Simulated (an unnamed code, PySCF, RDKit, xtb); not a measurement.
**WH2ClO3F: ranking a sample of isomers**

A sample of isomers of WH2ClO3F is drawn. Aim: find which of them has the lowest free energy at 298.15 K, then its properties. The sample is small against all isomers, and the most stable one of this formula need not be in it. One structure proposed beforehand is put among the starts (marked given), to see whether the search confirms or beats it.

Plan: many cheap relaxations first (GFN2-xTB), then density-functional screening, relaxation at PBE0-D4/def2-SVP, vibrations (at GFN2-xTB) and a final energy. The numbers are computed, not measured.

1 further run of the same task is left out (set aside as unsound or not needed).

### Step 1. Candidates

Isomers were drawn by moving bonds and hydrogen atoms under normal valences; this is a sample, not all of them. O–O, O–halogen and N–halogen bonds and N–N–N chains are not drawn. That gives 1 candidate.

| label | SMILES | spin |
| --- | --- | --- |
| c967 | [O]=[W]([OH])([OH])([F])[Cl] | singlet |

Candidates are built by distance geometry, with a force field where one applies, in up to four conformers (letters a to d). 6 more come from a given structure, shaken or with two atoms exchanged.

### Step 2. Cheap relaxation of all starts

All 10 starts are relaxed the same way. One of them, c277 (given structure shaken), in full:

Contents of start.xyz:

```xyz
8
c277
Cl    -0.859593     2.316983     0.472485
F      0.458529     2.015783    -0.976022
O     -0.300942    -0.228084     1.610051
O      1.174935    -0.304577    -0.107688
O     -0.881952    -1.940644     0.337289
W     -0.285766     0.455557    -0.763642
H      2.385879    -1.107355     0.290452
H     -1.499447    -2.348420    -0.299438
```

Started as:

```
$ xtb start.xyz --gfn 2 --opt --uhf 2
```

Output (excerpt; [...] marks lines left out):

```text
* xtb version 6.7.1
[...]
          :  # basis functions                  38          :
[...]
          :  # electrons                        40          :
[...]
          :  Hamiltonian                  GFN2-xTB          :
[...]
          :  net charge                          0          :
          :  unpaired electrons                  2          :
[...]
   *** convergence criteria satisfied after 56 iterations ***
[...]
   *** GEOMETRY OPTIMIZATION CONVERGED AFTER 68 ITERATIONS ***
[...]
   *** convergence criteria satisfied after 3 iterations ***
[...]
         ::                     SUMMARY                     ::
         :::::::::::::::::::::::::::::::::::::::::::::::::::::
         :: total energy             -25.017081262624 Eh    ::
         :: gradient norm              0.000451772556 Eh/a0 ::
         :: HOMO-LUMO gap              1.839286779878 eV    ::
         ::.................................................::
         :: SCC energy               -25.079799796993 Eh    ::
         :: -> isotropic ES            0.020118535317 Eh    ::
         :: -> anisotropic ES         -0.012072475991 Eh    ::
         :: -> anisotropic XC         -0.016691036420 Eh    ::
         :: -> dispersion             -0.006016354232 Eh    ::
         :: repulsion energy           0.062718534369 Eh    ::
         :: add. restraining           0.000000000000 Eh    ::
         :: total charge               0.000000000000 e     ::
         :::::::::::::::::::::::::::::::::::::::::::::::::::::
[...]
        21        1.0000           -0.3273470              -8.9076 (HOMO)
        22                         -0.2597545              -7.0683 (LUMO)
[...]
     #   Z          covCN         q      C6AA      α(0)
     1  17 Cl       0.928     0.030    98.286    15.167
     2   9 F        0.752    -0.380    13.276     4.303
     3   8 O        0.917    -0.483    23.379     6.484
     4   8 O        1.633    -0.531    23.573     6.554
     5   8 O        1.633    -0.469    22.239     6.366
     6  74 W        4.074     1.134   384.150    43.228
     7   1 H        0.805     0.343     0.604     1.220
     8   1 H        0.805     0.355     0.577     1.193
[...]
     #   Z sym  total        # sym  WBO       # sym  WBO       # sym  WBO
 ---------------------------------------------------------------------------
     1  17 Cl   1.328 --     6 W    0.757     3 O    0.430
     2   9 F    1.056 --     6 W    0.894
     3   8 O    2.147 --     6 W    1.544     1 Cl   0.430
     4   8 O    2.194 --     6 W    1.161     7 H    0.828
     5   8 O    2.299 --     6 W    1.249     8 H    0.830
     6  74 W    5.684 --     3 O    1.544     5 O    1.249     4 O    1.161
                             2 F    0.894     1 Cl   0.757
     7   1 H    0.882 --     4 O    0.828
     8   1 H    0.874 --     5 O    0.830
 ---------------------------------------------------------------------------
[...]
molecular dipole:
                 x           y           z       tot (Debye)
 q only:        0.822      -1.427       0.449
   full:        0.724      -2.417      -0.163       6.428
molecular quadrupole (traceless):
[...]
          | TOTAL ENERGY              -25.017081262624 Eh   |
          | GRADIENT NORM               0.000451772556 Eh/α |
          | HOMO-LUMO GAP               1.839286779878 eV   |
           -------------------------------------------------
[...]
```

### Step 3. The minima found

8 of the 10 relaxations converged; 4 ended on a minimum already found. 4 distinct structures remain:

| label | start | SMILES after | spin | energy (kcal/mol) |
| --- | --- | --- | --- | --- |
| c967d | drawn | [O]=[W]([OH])([OH])([F])[Cl] | singlet | 0.0 |
| c967c | drawn | [O]=[W]([OH])([OH])([F])[Cl] | singlet | 1.8 |
| c277 | altered | [O]=[W]([OH])([OH])([F])[Cl] | triplet | 89.2 |
| c427 | altered | [OH][WH]1([F])([Cl])[O][O]1 ‡ | triplet | 90.8 |

‡ marks the bonded skeleton alone, with all bonds drawn single: no Lewis structure was assigned that passes a check against the bond lengths.

GFN2-xTB has no spin polarisation, so it can't rank spin states and is rough for open shells.

### Step 4. Single points on the low minima

A choice of the minima (the low ones first, few conformers of a pattern, up to a cap) and the lowest that fell apart get a single point at r2SCAN-D4/def2-SVP on the tight-binding geometry. The first, c967d:

Contents of input.yaml:

```yaml
basis:
  gaussian:
    orbitals: def2-SVP
crystal:
  periodic: [false, false, false]
  atoms:
    - {symbol: Cl, position_ang: [-2.746559, -3.185578, 0.326181]}
    - {symbol: F, position_ang: [-1.964472, -1.106725, -1.356735]}
    - {symbol: O, position_ang: [-1.765966, -0.457916, 1.393740]}
    - {symbol: O, position_ang: [0.357685, -0.806578, -0.460891]}
    - {symbol: O, position_ang: [-0.094365, -2.756700, 1.227823]}
    - {symbol: W, position_ang: [-1.154782, -1.568155, 0.294121]}
    - {symbol: H, position_ang: [0.892463, -0.073656, -0.780949]}
    - {symbol: H, position_ang: [0.399623, -3.243087, 1.899708]}
output: {orbitals: {seedname: orbitals}}
total_charge: 0
scf:
  lower_state_search: off
hamiltonian:
  xc: r2scan
  dispersion: d4
```

Started as:

```
$ dft run input.yaml --threads 2 --pin off --max-ram 5220MiB --events-out events.jsonl --progress --plain --runs-dir runs
```

Output (excerpt; [...] marks lines left out):

```text
Warning: RAYON_NUM_THREADS=2 ignored (pool sized by the plan → 2); use --threads N
Functional definition: r2SCAN
  name "r2SCAN"
[...]
1195 factors; their error is unknown
[...]
mean field -23230.50743417 eV, -853.7054020023 hartree, gradient 5.0e-6 eV, S^2 0.000000; 0 other end points of the search recorded, 0 dependent functions left out
reference -23230.50745861 eV, -853.7054029003 hartree; 33, 33 occupied and 83, 83 virtual orbitals, 1195 factors
Total energy: -23230.55964417 eV, -853.7073206844 hartree
Checks for a lower state left out: stability, starts, cluster_reference, orbital_swaps, neighbouring_geometries, increment
```

Wall time 1.1 s (2 threads of AMD EPYC 9B45 (Zen 5), shared host); peak memory 0.17 GiB.

Relative energies in kcal/mol, each column from its lowest structure that stays in one piece:

| label | SMILES | spin | GFN2-xTB | r2SCAN-D4/def2-SVP |
| --- | --- | --- | --- | --- |
| c967c | [O]=[W]([OH])([OH])([F])[Cl] | singlet | 1.8 | 0.0 |
| c967d | [O]=[W]([OH])([OH])([F])[Cl] | singlet | 0.0 | 0.3 |
| c277 | [O]=[W]([OH])([OH])([F])[Cl] | triplet | 89.2 | 92.0 |
| c427 | [OH][WH]1([F])([Cl])[O][O]1 ‡ | triplet | 90.8 | 170.5 |

‡ marks the bonded skeleton alone, with all bonds drawn single: no Lewis structure was assigned that passes a check against the bond lengths.

### Step 5. Relaxing the best candidates

3 candidates are relaxed at PBE0-D4/def2-SVP (chosen among the lowest in one piece, with other spins of them). The first, c967d:

Contents of input.yaml:

```yaml
crystal:
  periodic: [false, false, false]
  atoms:
    - symbol: Cl
      position_ang: [-2.746559, -3.185578, 0.326181]
    - symbol: F
      position_ang: [-1.964472, -1.106725, -1.356735]
    - symbol: O
      position_ang: [-1.765966, -0.457916, 1.393740]
    - symbol: O
      position_ang: [0.357685, -0.806578, -0.460891]
    - symbol: O
      position_ang: [-0.094365, -2.756700, 1.227823]
    - symbol: W
      position_ang: [-1.154782, -1.568155, 0.294121]
    - symbol: H
      position_ang: [0.892463, -0.073656, -0.780949]
    - symbol: H
      position_ang: [0.399623, -3.243087, 1.899708]
basis:
  gaussian:
    orbitals: def2-SVP
total_charge: 0
hamiltonian:
  xc: pbe0
  dispersion: d4
scf:
  lower_state_search: off
relax:
  f_tol: 0.006
```

Started as:

```
$ dft run input.yaml --threads 2 --pin off --max-ram 5220MiB --events-out events.jsonl --progress --plain --runs-dir runs
```

Output (excerpt; [...] marks lines left out):

```text
Warning: RAYON_NUM_THREADS=2 ignored (pool sized by the plan → 2); use --threads N
[...]
Functional definition: PBE0
  name "PBE0"
[...]
1192 factors; integrals over basis functions are off by at most 1.6e-4 eV
[...]
mean field -23220.33168689 eV, -853.3314501872 hartree, gradient 4.9e-6 eV, S^2 0.000000; 0 other end points of the search recorded, 0 dependent functions left out
[...]
reference -23220.33173858 eV, -853.3314520867 hartree; 33, 33 occupied and 83, 83 virtual orbitals, 1192 factors
relax step   1: F+E_penalty+E_count = -23220.52277067 eV  Δ(F+E_penalty+E_count) = +0.000e0 eV  max|allowed force component| = 9.158e-1 eV/Å  Δτ_max = 0.0000 Å  (17 SCF iters, accepted)
[...]
relax step   7: F+E_penalty+E_count = -23220.75029570 eV  Δ(F+E_penalty+E_count) = -1.856e-2 eV  max|allowed force component| = 2.162e-1 eV/Å  Δτ_max = 0.0345 Å  (24 SCF iters, accepted)
[...]
Total energy: -23220.82556366 eV, -853.3495998235 hartree
Atom 0 at    -2.712285    -3.204096     0.184255 Å, force    -0.000096     0.001817    -0.001920 eV/Å
Atom 1 at    -1.812285    -0.867624    -1.204111 Å, force    -0.005346    -0.001614    -0.001265 eV/Å
Atom 2 at    -1.731320    -0.339843     1.479043 Å, force     0.000342    -0.001046    -0.000609 eV/Å
Atom 3 at     0.508802    -0.990428    -0.338788 Å, force     0.000861    -0.001525     0.000860 eV/Å
Atom 4 at    -0.146286    -2.566022     1.597313 Å, force     0.001668     0.002969     0.003312 eV/Å
Atom 5 at    -1.146722    -1.518719     0.433118 Å, force     0.000371     0.001670    -0.000689 eV/Å
Atom 6 at     0.471700    -0.428927    -1.124676 Å, force     0.001287    -0.000843     0.002580 eV/Å
Atom 7 at     0.492024    -3.282736     1.516843 Å, force     0.000913    -0.001428    -0.002269 eV/Å
Dipole moment:     0.600432    -0.295619    -0.141971 e Å
Checks for a lower state left out: stability, starts, cluster_reference, orbital_swaps, neighbouring_geometries, increment
```

It took 35 s on 2 threads of AMD EPYC 9B45 (Zen 5), shared host; peak memory 0.26 GiB.

Energy change by step (eV): 0.0000, -0.0661, -0.0927, -0.1211, -0.1375, -0.2090, -0.2275, -0.2356, -0.2415, -0.2421, -0.2424, -0.2291, -0.2627, -0.2752, -0.2632, -0.2826, -0.2880, -0.2914, -0.2966, -0.3002, -0.3017, -0.3024, -0.3027, -0.3027, -0.3026, -0.3027.

After the run. Bond lengths: Cl1–W6 2.314 Å, F2–W6 1.883 Å, O3–W6 1.681 Å, O4–W6 1.901 Å, O5–W6 1.858 Å, O4–H7 0.967 Å, O5–H8 0.963 Å. Some angles: Cl1–W6–F2 85.4°, Cl1–W6–O3 110.0°, Cl1–W6–O4 138.4°, Cl1–W6–O5 91.2°, F2–W6–O3 100.1°, F2–W6–O4 81.9°, F2–W6–O5 158.4°, O3–W6–O4 111.1°, O3–W6–O5 101.1°, O4–W6–O5 86.7°.

### Step 6. Ranking at PBE0-D4/def2-SVP

| label | spin | r2SCAN-D4/def2-SVP (kcal/mol) | PBE0-D4/def2-SVP, relaxed (kcal/mol) | time |
| --- | --- | --- | --- | --- |
| c967d | singlet | 0.3 | 0.0 | 35 s |
| c967c | singlet | 0.0 | 0.6 | 34 s |
| c277 | triplet | 92.0 | 69.8 | 64 s |

c967d: Bond lengths: Cl1–W6 2.314 Å, F2–W6 1.883 Å, O3–W6 1.681 Å, O4–W6 1.901 Å, O5–W6 1.858 Å, O4–H7 0.967 Å, O5–H8 0.963 Å. Some angles: Cl1–W6–F2 85.4°, Cl1–W6–O3 110.0°, Cl1–W6–O4 138.4°, Cl1–W6–O5 91.2°, F2–W6–O3 100.1°, F2–W6–O4 81.9°, F2–W6–O5 158.4°, O3–W6–O4 111.1°, O3–W6–O5 101.1°, O4–W6–O5 86.7°.

c967c: Bond lengths: Cl1–W6 2.294 Å, F2–W6 1.911 Å, O3–W6 1.680 Å, O4–W6 1.875 Å, O5–W6 1.875 Å, O4–H7 0.964 Å, O5–H8 0.964 Å. Some angles: Cl1–W6–F2 141.7°, Cl1–W6–O3 106.2°, Cl1–W6–O4 91.7°, Cl1–W6–O5 91.7°, F2–W6–O3 112.1°, F2–W6–O4 80.8°, F2–W6–O5 80.8°, O3–W6–O4 101.7°, O3–W6–O5 101.7°, O4–W6–O5 154.4°.

c277: Bond lengths: Cl1–W6 2.405 Å, F2–W6 1.864 Å, O3–W6 1.823 Å, O4–W6 1.881 Å, O5–W6 1.897 Å, O4–H7 0.970 Å, O5–H8 0.969 Å. Some angles: Cl1–W6–F2 95.4°, Cl1–W6–O3 72.9°, Cl1–W6–O4 90.0°, Cl1–W6–O5 160.9°, F2–W6–O3 128.1°, F2–W6–O4 114.6°, F2–W6–O5 99.6°, O3–W6–O4 115.7°, O3–W6–O5 88.5°, O4–W6–O5 94.4°.

### Step 7. Are they minima? Harmonic frequencies

The lowest few in one piece go on as finalists. In this search the thermal terms come from GFN2-xTB at its own nearest minimum. The first, c967d:

Contents of start.xyz:

```xyz
8
c967d
Cl    -2.712285    -3.204096     0.184255
F     -1.812285    -0.867624    -1.204111
O     -1.731320    -0.339843     1.479043
O      0.508802    -0.990428    -0.338788
O     -0.146286    -2.566022     1.597313
W     -1.146722    -1.518719     0.433118
H      0.471700    -0.428927    -1.124676
H      0.492024    -3.282736     1.516843
```

Started as:

```
$ xtb start.xyz --gfn 2 --ohess tight
```

Output (excerpt; [...] marks lines left out):

```text
* xtb version 6.7.1
[...]
          :  # basis functions                  38          :
[...]
          :  # electrons                        40          :
[...]
          :  Hamiltonian                  GFN2-xTB          :
[...]
          :  net charge                          0          :
          :  unpaired electrons                  0          :
[...]
   *** convergence criteria satisfied after 26 iterations ***
[...]
   *** GEOMETRY OPTIMIZATION CONVERGED AFTER 27 ITERATIONS ***
[...]
   *** convergence criteria satisfied after 4 iterations ***
[...]
         ::                     SUMMARY                     ::
         :::::::::::::::::::::::::::::::::::::::::::::::::::::
         :: total energy             -25.159293041105 Eh    ::
         :: gradient norm              0.000324670764 Eh/a0 ::
         :: HOMO-LUMO gap              4.654741469083 eV    ::
         ::.................................................::
         :: SCC energy               -25.231536909415 Eh    ::
         :: -> isotropic ES           -0.052313320818 Eh    ::
         :: -> anisotropic ES         -0.004077686794 Eh    ::
         :: -> anisotropic XC         -0.010684733158 Eh    ::
         :: -> dispersion             -0.006144279700 Eh    ::
         :: repulsion energy           0.072243868310 Eh    ::
         :: add. restraining           0.000000000000 Eh    ::
         :: total charge              -0.000000000000 e     ::
         :::::::::::::::::::::::::::::::::::::::::::::::::::::
[...]
        20        2.0000           -0.4390555             -11.9473 (HOMO)
        21                         -0.2679974              -7.2926 (LUMO)
[...]
     #   Z          covCN         q      C6AA      α(0)
     1  17 Cl       0.864    -0.214   105.845    15.739
     2   9 F        0.758    -0.377    13.235     4.297
     3   8 O        0.830    -0.541    24.730     6.667
     4   8 O        1.632    -0.533    23.631     6.562
     5   8 O        1.633    -0.526    23.481     6.541
     6  74 W        4.104     1.471   348.369    41.166
     7   1 H        0.805     0.356     0.574     1.190
     8   1 H        0.805     0.364     0.557     1.172
[...]
          | TOTAL ENERGY              -25.159293041238 Eh   |
          | TOTAL ENTHALPY            -25.120476861645 Eh   |
          | TOTAL FREE ENERGY         -25.166123790484 Eh   |
          | GRADIENT NORM               0.000324892737 Eh/α |
[...]
```

### Step 8. Thermal terms of the finalists

As xtb prints them, at 298.15 K, with its own treatment of low modes:

| label | SMILES | spin | lowest mode (cm⁻¹) | zero-point (kcal/mol) | G − E (kcal/mol) |
| --- | --- | --- | --- | --- | --- |
| c967d | [O][W]([OH])([OH])([F])[Cl] ‡ | singlet | 83 | 17.7 | -4.3 |
| c967c | [O]=[W]([OH])([OH])([F])[Cl] | singlet | 77 | 17.8 | -4.2 |
| c277 | [O][W]([OH])([OH])([F])[Cl] ‡ | triplet | 42 | 17.8 | -4.7 |

‡ marks the bonded skeleton alone, with all bonds drawn single: no Lewis structure was assigned that passes a check against the bond lengths.

### Step 9. Last filter: a higher level

Each finalist gets a single point at CCSD(T)/def2-SVP + MP2/def2-TZVPP - MP2/def2-SVP.

c967d, CCSD(T)/def2-SVP:

Contents of input.yaml:

```yaml
crystal:
  periodic: [false, false, false]
  atoms:
    - symbol: Cl
      position_ang: [-2.712285, -3.204096, 0.184255]
    - symbol: F
      position_ang: [-1.812285, -0.867624, -1.204111]
    - symbol: O
      position_ang: [-1.731320, -0.339843, 1.479043]
    - symbol: O
      position_ang: [0.508802, -0.990428, -0.338788]
    - symbol: O
      position_ang: [-0.146286, -2.566022, 1.597313]
    - symbol: W
      position_ang: [-1.146722, -1.518719, 0.433118]
    - symbol: H
      position_ang: [0.471700, -0.428927, -1.124676]
    - symbol: H
      position_ang: [0.492024, -3.282736, 1.516843]
basis:
  gaussian:
    orbitals: def2-SVP
correlation:
  method: ccsd_t
  frozen_orbitals: {O: 1, H: 0, Cl: 5, W: 0, F: 1}
```

Started as:

```
$ dft run input.yaml --threads 2 --pin off --max-ram 5220MiB --events-out events.jsonl --progress --plain --runs-dir runs
```

Output (excerpt; [...] marks lines left out):

```text
Warning: RAYON_NUM_THREADS=2 ignored (pool sized by the plan → 2); use --threads N
Functional definition: HF
  name "HF"
[...]
1092 factors; integrals over basis functions are off by at most 8.0e-4 eV
[...]
mean field -23152.27610308 eV, -850.8304536117 hartree, gradient 1.9e-6 eV, S^2 0.000000; 1 other end points of the search recorded, 0 dependent functions left out
9 core orbitals not correlated: weight in the atoms' cores, before any rotation towards them, 1.000 or more for the frozen orbitals, at most 0.000 for the correlated occupied ones
reference -23152.27610308 eV, -850.8304536117 hartree; 24, 24 occupied and 83, 83 virtual orbitals, 1092 factors
second order -34.80070049 eV of doubles, -0.00000000 eV of singles
cycle   1  -31.86675377 eV  change     2.9e0 eV  update   2.8e-1
[...]
cycle  13  -33.73228621 eV  change   -5.1e-5 eV  update   9.2e-6
perturbative correction -1.35714920 eV, -0.0498743133 hartree
Total energy: -23187.36553849 eV, -852.1199665788 hartree
```

Run time: 11 s. Hardware: 2 threads of AMD EPYC 9B45 (Zen 5), shared host; peak memory 0.76 GiB.

### Step 10. c967d at MP2/def2-TZVPP

Contents of input.yaml:

```yaml
crystal:
  periodic: [false, false, false]
  atoms:
    - {symbol: Cl, position_ang: [-2.712285, -3.204096, 0.184255]}
    - {symbol: F, position_ang: [-1.812285, -0.867624, -1.204111]}
    - {symbol: O, position_ang: [-1.731320, -0.339843, 1.479043]}
    - {symbol: O, position_ang: [0.508802, -0.990428, -0.338788]}
    - {symbol: O, position_ang: [-0.146286, -2.566022, 1.597313]}
    - {symbol: W, position_ang: [-1.146722, -1.518719, 0.433118]}
    - {symbol: H, position_ang: [0.471700, -0.428927, -1.124676]}
    - {symbol: H, position_ang: [0.492024, -3.282736, 1.516843]}
basis:
  gaussian:
    orbitals: def2-TZVPP
correlation:
  method: mp2
  frozen_orbitals: {O: 1, H: 0, Cl: 5, W: 0, F: 1}
```

Started as:

```
$ dft run input.yaml --threads 2 --pin off --max-ram 5220MiB --events-out events.jsonl --progress --plain --runs-dir runs
```

Output:

```text
Warning: RAYON_NUM_THREADS=2 ignored (pool sized by the plan → 2); use --threads N
[... 2 set-up lines as earlier in the session ...]
  exchange = exact_x
  correlation = 0
1619 factors; integrals over basis functions are off by at most 7.3e-4 eV
mean field evaluation 1: about -23156.2288 eV, gradient 8.5e1 eV
mean field evaluation 2: about -23156.5565 eV, gradient 8.5e1 eV
mean field evaluation 4: about -23168.5572 eV, gradient 1.5e1 eV
mean field evaluation 8: about -23168.9941 eV, gradient 1.3e0 eV
mean field evaluation 16: about -23168.9988 eV, gradient 2.4e-6 eV
mean field -23168.99880636 eV, -851.4450016224 hartree, gradient 2.4e-6 eV, S^2 0.000000; 0 other end points of the search recorded, 0 dependent functions left out
9 core orbitals not correlated: weight in the atoms' cores, before any rotation towards them, 1.000 or more for the frozen orbitals, at most 0.000 for the correlated occupied ones
reference -23168.99880636 eV, -851.4450016224 hartree; 24, 24 occupied and 217, 217 virtual orbitals, 1619 factors
second order -45.68685961 eV of doubles, -0.00000000 eV of singles
Total energy: -23214.68566597 eV, -853.1239627453 hartree
```

Run time: 3.6 s. Hardware: 2 threads of AMD EPYC 9B45 (Zen 5), shared host; peak memory 0.67 GiB.

(Part 1 of 2 ends here.)
